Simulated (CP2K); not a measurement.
# CrO3 (chromic anhydride) at PBE/TZV2P-MOLOPT-PBE-GTH (core potential)

Aim: the vertical ionisation energy of CrO3 (chromic anhydride) at PBE/TZV2P-MOLOPT-PBE-GTH (core potential), from 2 runs. 

Program for the calculation: CP2K 2026.2.

4 further runs of the same task are left out: 2 that didn't finish, 2 set aside as unsound or not needed.

### Step 1. Starting point

The species is CrO3 (4 atoms), meant as a singlet with charge 0. As SMILES, `[O]=[Cr](=[O])=[O]`. The coordinates come from a PBE0-D4/def2-TZVP relaxation.

Bond lengths: O1–Cr2 1.563 Å, Cr2–O3 1.563 Å, Cr2–O4 1.563 Å. Angles: O1–Cr2–O3 115.3°, O1–Cr2–O4 115.3°, O3–Cr2–O4 115.3°.

### Step 2. A single-point energy at PBE/TZV2P-MOLOPT-PBE-GTH (core potential)

The input, qs.inp:

```
&FORCE_EVAL
 METHOD QUICKSTEP
 &DFT
  BASIS_SET_FILE_NAME BASIS_MOLOPT_UZH
  POTENTIAL_FILE_NAME POTENTIAL_UZH
  &QS
   METHOD GPW
   EPS_DEFAULT 1.0E-10
  &END
  # real-space grids
  &MGRID
   CUTOFF 400
   REL_CUTOFF 50
   NGRIDS 4
  &END
  &POISSON
   PERIODIC NONE
   POISSON_SOLVER MULTIPOLE
  &END
  &SCF
   SCF_GUESS ATOMIC
   EPS_SCF 1.0E-06
   MAX_SCF 40
   &OT
    MINIMIZER CG
    PRECONDITIONER FULL_SINGLE_INVERSE
    LINESEARCH 3PNT
   &END
   &OUTER_SCF
    EPS_SCF 1.0E-06
    MAX_SCF 10
   &END
  &END
  # exchange and correlation
  &XC
   &XC_FUNCTIONAL PBE
   &END
  &END
  &PRINT
   &MOMENTS
    PERIODIC F
    REFERENCE COM
    MAX_MOMENT 1
   &END
   &MO_CUBES
    NLUMO 3
    NHOMO -1
    WRITE_CUBE F
   &END
   &HIRSHFELD OFF
   &END
  &END
 &END
 # atoms, cell and kinds
 &SUBSYS
  # vacuum box
  &CELL
   ABC 9.6 8.5 9
   PERIODIC NONE
  &END
  &COORD
   SCALED T
   O    0.36600677   0.41027941   0.60920056
   Cr   0.49094740   0.50193353   0.53924278
   O    0.63399323   0.41431000   0.54354167
   O    0.45794635   0.58972059   0.39079944
  &END
  &KIND O
   BASIS_SET TZV2P-MOLOPT-PBE-GTH-q6
   POTENTIAL GTH-PBE-q6
  &END
  &KIND Cr
   BASIS_SET TZV2P-MOLOPT-PBE-GTH-q14
   POTENTIAL GTH-PBE-q14
  &END
 &END
&END

&GLOBAL
 PROJECT qs
 RUN_TYPE ENERGY
 PRINT_LEVEL MEDIUM
&END
```

The run is started by

```bash
$ OMP_NUM_THREADS=1 cp2k.psmp qs.inp > qs.out
```

What it wrote:

```text
CP2K| version string:                                       CP2K version 2026.2
[...]
 GLOBAL| Method name                                                        CP2K
[...]
 GLOBAL| Run type                                                         ENERGY
[...]
 DFT| Spin restricted Kohn-Sham (RKS) calculation                            RKS
 DFT| Multiplicity                                                             1
[...]
 DFT| Charge                                                                   0
[...]
 FUNCTIONAL| PBE:
 QS| Method:                                                                 GPW
[...]
 QS| Density cutoff [a.u.]:                                                200.0
[...]
 QS| Relative density cutoff [a.u.]:                                        25.0
[...]
                             - Atoms:                                          4
[...]
                             - Spherical basis functions:                    129
[...]
 Number of electrons:                                                         32
[...]
     1 OT CG       0.64E-01    0.8     0.18142717      -131.5207068203 -1.32E+02
[...]
    32 OT CG       0.16E-01    0.8     0.00000097      -135.3114375155 -2.35E-11
  *** SCF run converged in    32 steps ***
[...]
  Overlap energy of the core charge distribution:               0.00000000384539
  Self energy of the core charge distribution:               -271.73348851715474
  Core Hamiltonian energy:                                     75.22727631639150
  Hartree energy:                                              81.62327814400263
  Exchange-correlation energy:                                -20.42850346259877
  Total energy:                                              -135.31143751551397
[...]
                     Mulliken Population Analysis
 #  Atom  Element  Kind  Atomic population                           Net charge
       1     O        1          6.339915                             -0.339915
       2     Cr       2         12.981539                              1.018461
       3     O        1          6.339461                             -0.339461
       4     O        1          6.339086                             -0.339086
 # Total charge                             32.000000                 -0.000000
[...]
  Dipole moment [Debye]
    X=  0.3777219E+00 Y=  0.2060670E+01 Z=  0.1756714E+01  Total=      2.7340592
[...]
 HOMO - LUMO gap [eV] :    1.477363
 ENERGY| Total FORCE_EVAL ( QS ) energy [hartree]           -135.311437515513973
[...]
```

Wall time 2.1 min (1 thread of Arm Neoverse V2, shared host); peak memory 0.66 GiB.

### Step 3. The doublet cation

The input, qs.inp:

```
&GLOBAL
    PROJECT qs
    RUN_TYPE ENERGY
    PRINT_LEVEL MEDIUM
&END GLOBAL
&FORCE_EVAL
    METHOD QS
    &DFT
        BASIS_SET_FILE_NAME BASIS_MOLOPT_UZH
        POTENTIAL_FILE_NAME POTENTIAL_UZH
        CHARGE 1
        MULTIPLICITY 2
        LSD T
        &QS
            METHOD GPW
            EPS_DEFAULT 1.0E-10
        &END QS
        &MGRID
            CUTOFF 400
            REL_CUTOFF 50
            NGRIDS 4
        &END MGRID
        &POISSON
            PERIODIC NONE
            POISSON_SOLVER MULTIPOLE
        &END POISSON
        &SCF
            SCF_GUESS ATOMIC
            EPS_SCF 1.0E-06
            MAX_SCF 40
            &OT ON
                MINIMIZER CG
                PRECONDITIONER FULL_SINGLE_INVERSE
                LINESEARCH 3PNT
            &END OT
            &OUTER_SCF
                EPS_SCF 1.0E-06
                MAX_SCF 10
            &END OUTER_SCF
        &END SCF
        &XC
            &XC_FUNCTIONAL PBE
            &END XC_FUNCTIONAL
        &END XC
        &PRINT
            &MOMENTS
                PERIODIC F
                REFERENCE COM
                MAX_MOMENT 1
            &END MOMENTS
            &MO_CUBES
                NLUMO 1
                NHOMO -1
                WRITE_CUBE F
            &END MO_CUBES
            &HIRSHFELD OFF
            &END HIRSHFELD
        &END PRINT
    &END DFT
    &SUBSYS
        &CELL
            ABC [angstrom] 9.6 8.5 9
            PERIODIC NONE
        &END CELL
        &COORD
            UNIT bohr
            O     -2.1990365    -1.1048095     1.5052424
            Cr     0.0675577     0.3674006     0.3154331
            O      2.6626052    -1.0400675     0.3885466
            O     -0.5311264     1.7774953    -2.2092221
        &END COORD
        &TOPOLOGY
            &CENTER_COORDINATES
            &END CENTER_COORDINATES
        &END TOPOLOGY
        &KIND O
            BASIS_SET TZV2P-MOLOPT-PBE-GTH-q6
            POTENTIAL GTH-PBE-q6
        &END KIND
        &KIND Cr
            BASIS_SET TZV2P-MOLOPT-PBE-GTH-q14
            POTENTIAL GTH-PBE-q14
        &END KIND
    &END SUBSYS
&END FORCE_EVAL
```

The run is started by

```bash
$ OMP_NUM_THREADS=1 cp2k.psmp -i qs.inp -o qs.out
```

What it wrote:

```text
CP2K| version string:                                       CP2K version 2026.2
[...]
 GLOBAL| Method name                                                        CP2K
[...]
 GLOBAL| Run type                                                         ENERGY
[...]
 DFT| Spin unrestricted (spin-polarized) Kohn-Sham calculation               UKS
 DFT| Multiplicity                                                             2
[...]
 DFT| Charge                                                                   1
[...]
 FUNCTIONAL| PBE:
 QS| Method:                                                                 GPW
[...]
 QS| Density cutoff [a.u.]:                                                200.0
[...]
 QS| Relative density cutoff [a.u.]:                                        25.0
[...]
                             - Atoms:                                          4
[...]
                             - Spherical basis functions:                    129
[...]
 Number of electrons:                                                         16
[...]
     1 OT CG       0.64E-01    1.3     0.10425800      -130.7186260933 -1.31E+02
[...]
    12 OT CG       0.49E-01    1.4     0.00000087      -134.8948954200 -1.58E-10
  *** SCF run converged in    12 steps ***
[...]
  Overlap energy of the core charge distribution:               0.00000000384539
  Self energy of the core charge distribution:               -271.73348851715474
  Core Hamiltonian energy:                                     74.69695269754081
  Hartree energy:                                              82.17995336082869
  Exchange-correlation energy:                                -20.03831296509556
  Total energy:                                              -134.89489542003540
[...]
                     Mulliken Population Analysis
 #  Atom  Element  Kind  Atomic population (alpha,beta) Net charge  Spin moment
       1     O        1         3.240996     2.824645    -0.065641     0.416352
       2     Cr       2         6.276044     6.528801     1.195155    -0.252756
       3     O        1         3.241003     2.824144    -0.065147     0.416858
       4     O        1         3.241956     2.822410    -0.064366     0.419546
 # Total charge and spin       16.000000    15.000000     1.000000     1.000000
[...]
  Dipole moment [Debye]
    X=  0.2921453E+00 Y=  0.1620516E+01 Z=  0.1370821E+01  Total=      2.1425620
[...]
 HOMO - LUMO gap [eV] :    0.933323
 ENERGY| Total FORCE_EVAL ( QS ) energy [hartree]           -134.894895420035397
[...]
```

It took 4.4 min on 1 thread of Arm Neoverse V2, shared host; peak memory 0.84 GiB.

### Step 4. What came out

Level: PBE/TZV2P-MOLOPT-PBE-GTH (core potential).

| quantity | value |
| --- | --- |
| singlet CrO3: total energy | -135.31144 Eh |
| singlet CrO3: dipole moment | 2.73 D |
| singlet CrO3: HOMO energy | -7.64 eV |
| singlet CrO3: LUMO energy | -6.17 eV |
| singlet CrO3: HOMO–LUMO gap | 1.48 eV |
| doublet cation: total energy | -134.89490 Eh |
| doublet cation: HOMO energy (highest over α and β) | -15.96 eV |
| doublet cation: LUMO energy (lowest over α and β) | -15.03 eV |
| doublet cation: ⟨S²⟩ | 0.780 |
| vertical ionisation energy (to the doublet cation) | 11.335 eV |

**Reading.** Removing an electron at fixed nuclei costs 11.33 eV (1094 kJ/mol). −ε(HOMO) before ionisation, 7.64 eV, is 3.69 eV below this ionisation energy.
